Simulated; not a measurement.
**C2H7NSi (SMILES C=N[SiH2]C) at CCSD/6-31G(d) (spherical functions)**

What is the vertical ionisation energy of C2H7NSi at CCSD/6-31G* (spherical functions)? 

The results are computed with an electronic-structure code.

63 further runs of the same task are left out: 63 set aside as unsound or not needed. Runs told in other sessions of the task aren't counted.

## 1. The molecule

The species is C2H7NSi (11 atoms), meant as a singlet with charge 0. SMILES: `C=N[SiH2]C`. The coordinates come from a PBE0-D4/def2-TZVP relaxation. This is one conformer, not always the lowest.

Bond lengths: C1–N2 1.257 Å, N2–Si3 1.747 Å, Si3–C4 1.862 Å, C1–H5 1.097 Å, C1–H6 1.103 Å, Si3–H7 1.497 Å, Si3–H8 1.486 Å, C4–H9 1.092 Å, C4–H10 1.093 Å, C4–H11 1.092 Å. Some angles: C1–N2–Si3 124.0°, N2–Si3–C4 108.8°, N2–C1–H5 120.4°, N2–C1–H6 124.2°, N2–Si3–H7 110.9°, N2–Si3–H8 106.9°, C4–Si3–H7 110.6°, C4–Si3–H8 110.8°, Si3–C4–H9 110.4°, Si3–C4–H10 110.6°.

## 2. The energy at CCSD/6-31G(d) (spherical functions)

Contents of job.yaml:

```yaml
crystal:
  periodic: [false, false, false]
  atoms:
    - {symbol: C, position_ang: [-0.763200, 2.027200, 0.389900]}
    - {symbol: "N", position_ang: [-0.749500, 1.001600, -0.336400]}
    - {symbol: Si, position_ang: [-0.379200, -0.602800, 0.247400]}
    - {symbol: C, position_ang: [1.068600, -1.271000, -0.713200]}
    - {symbol: H, position_ang: [-0.997700, 3.009000, -0.039500]}
    - {symbol: H, position_ang: [-0.550300, 2.023600, 1.471900]}
    - {symbol: H, position_ang: [-0.075100, -0.581600, 1.713400]}
    - {symbol: H, position_ang: [-1.590400, -1.434700, 0.023400]}
    - {symbol: H, position_ang: [0.849500, -1.270200, -1.783000]}
    - {symbol: H, position_ang: [1.292800, -2.296000, -0.407900]}
    - {symbol: H, position_ang: [1.959900, -0.662200, -0.545500]}
basis:
  gaussian: {orbitals: 6-31G_st_-spherical.json}
correlation: {method: ccsd, frozen_orbitals: {C: 1, H: 0, "N": 1, Si: 5}}
accuracy: high
scf: {omitted_lower_state_checks: [cluster_reference, increment]}
```

The basis set 6-31G* is read from a file made from the Basis Set Exchange's data (not shown).

The run is started by

```bash
dft run job.yaml --threads 1 --pin off --max-ram 3480MiB --events-out events.jsonl --progress --plain --runs-dir runs
```

What it wrote (excerpt; [...] marks lines left out):

```text
Warning: RAYON_NUM_THREADS=1 ignored (pool sized by the plan → 1); use --threads N
Functional definition: HF
  name "HF"
[...]
1802 factors; integrals over basis functions are off by at most 3.9e-9 eV
[...]
mean field -11515.08347541 eV, -423.1715125174 hartree, gradient 2.8e-8 eV, S^2 0.000000; 0 other end points of the search recorded, 0 dependent functions left out
8 core orbitals not correlated: weight in the atoms' cores, before any rotation towards them, 1.000 or more for the frozen orbitals, at most 0.000 for the correlated occupied ones
reference -11515.08347541 eV, -423.1715125174 hartree; 12, 12 occupied and 54, 54 virtual orbitals, 1802 factors
second order -13.32000762 eV of doubles, -0.00000000 eV of singles
cycle   1  -14.03344402 eV  change   -7.1e-1 eV  update   9.2e-2
[...]
cycle  22  -14.60073121 eV  change   -2.3e-9 eV  update   2.9e-9
Total energy: -11529.68420662 eV, -423.7080794925 hartree
Checks for a lower state left out: cluster_reference, increment
```

Wall time 11 s (1 thread of Arm Neoverse V1, shared host); peak memory 0.36 GiB.

## 3. The doublet cation

Contents of in.yaml:

```yaml
crystal:
  periodic: [false, false, false]
  atoms:
    - {symbol: C, position_ang: [-0.763200, 2.027200, 0.389900]}
    - {symbol: "N", position_ang: [-0.749500, 1.001600, -0.336400]}
    - {symbol: Si, position_ang: [-0.379200, -0.602800, 0.247400]}
    - {symbol: C, position_ang: [1.068600, -1.271000, -0.713200]}
    - {symbol: H, position_ang: [-0.997700, 3.009000, -0.039500]}
    - {symbol: H, position_ang: [-0.550300, 2.023600, 1.471900]}
    - {symbol: H, position_ang: [-0.075100, -0.581600, 1.713400]}
    - {symbol: H, position_ang: [-1.590400, -1.434700, 0.023400]}
    - {symbol: H, position_ang: [0.849500, -1.270200, -1.783000]}
    - {symbol: H, position_ang: [1.292800, -2.296000, -0.407900]}
    - {symbol: H, position_ang: [1.959900, -0.662200, -0.545500]}
basis:
  gaussian:
    orbitals: 6-31G_st_-spherical.json
accuracy: high
magnetization:
  spin_polarized: true
  initial_magnetization: 1
total_charge: 1
scf:
  omitted_lower_state_checks: [cluster_reference, increment]
correlation:
  method: ccsd
  frozen_orbitals: {C: 1, H: 0, "N": 1, Si: 5}
```

The basis set 6-31G* is read from a file made from the Basis Set Exchange's data (not shown).

The run is started by

```bash
dft run in.yaml --threads 1 --pin off --max-ram 3480MiB --events-out events.jsonl --progress --plain --runs-dir runs
```

What it wrote (excerpt; [...] marks lines left out):

```text
Warning: RAYON_NUM_THREADS=1 ignored (pool sized by the plan → 1); use --threads N
[... 2 set-up lines as earlier in the session ...]
[...]
1802 factors; integrals over basis functions are off by at most 3.9e-9 eV
[...]
mean field -11506.99196576 eV, -422.8741550226 hartree, gradient 2.8e-8 eV, S^2 0.858954; 2 other end points of the search recorded, 0 dependent functions left out
8 core orbitals not correlated: weight in the atoms' cores, before any rotation towards them, 1.000 or more for the frozen orbitals, at most 0.000 for the correlated occupied ones
reference -11506.99196576 eV, -422.8741550226 hartree; 12, 11 occupied and 54, 55 virtual orbitals, 1802 factors
second order -12.10204382 eV of doubles, -0.00000000 eV of singles
cycle   1  -13.06503408 eV  change   -9.6e-1 eV  update   1.1e-1
[...]
cycle  31  -13.79582586 eV  change   8.9e-10 eV  update   1.5e-9
Total energy: -11520.78779163 eV, -423.3811422718 hartree
Checks for a lower state left out: cluster_reference, increment
```

Run time: 40 s. Hardware: 1 thread of Arm Neoverse V1, shared host; peak memory 0.62 GiB.

## 4. What came out

At CCSD/6-31G* (spherical functions), 8 core orbitals frozen:

```
                                                    quantity          value
                               singlet C2H7NSi: total energy  -423.70808 Eh
singlet C2H7NSi: correlation energy (8 core orbitals frozen)     -536.6 mEh
                              singlet C2H7NSi: T1 diagnostic          0.012
                                doublet cation: total energy  -423.38114 Eh
 doublet cation: correlation energy (8 core orbitals frozen)     -507.0 mEh
           doublet cation: ⟨S²⟩ of the reference determinant          0.859
                               doublet cation: T1 diagnostic          0.029
          vertical ionisation energy (to the doublet cation)       8.896 eV
```

In words: The vertical ionisation energy comes to 8.90 eV (858 kJ/mol). ⟨S²⟩ (doublet cation) is 0.86 where a pure doublet has 0.75: the reference is spin-contaminated.
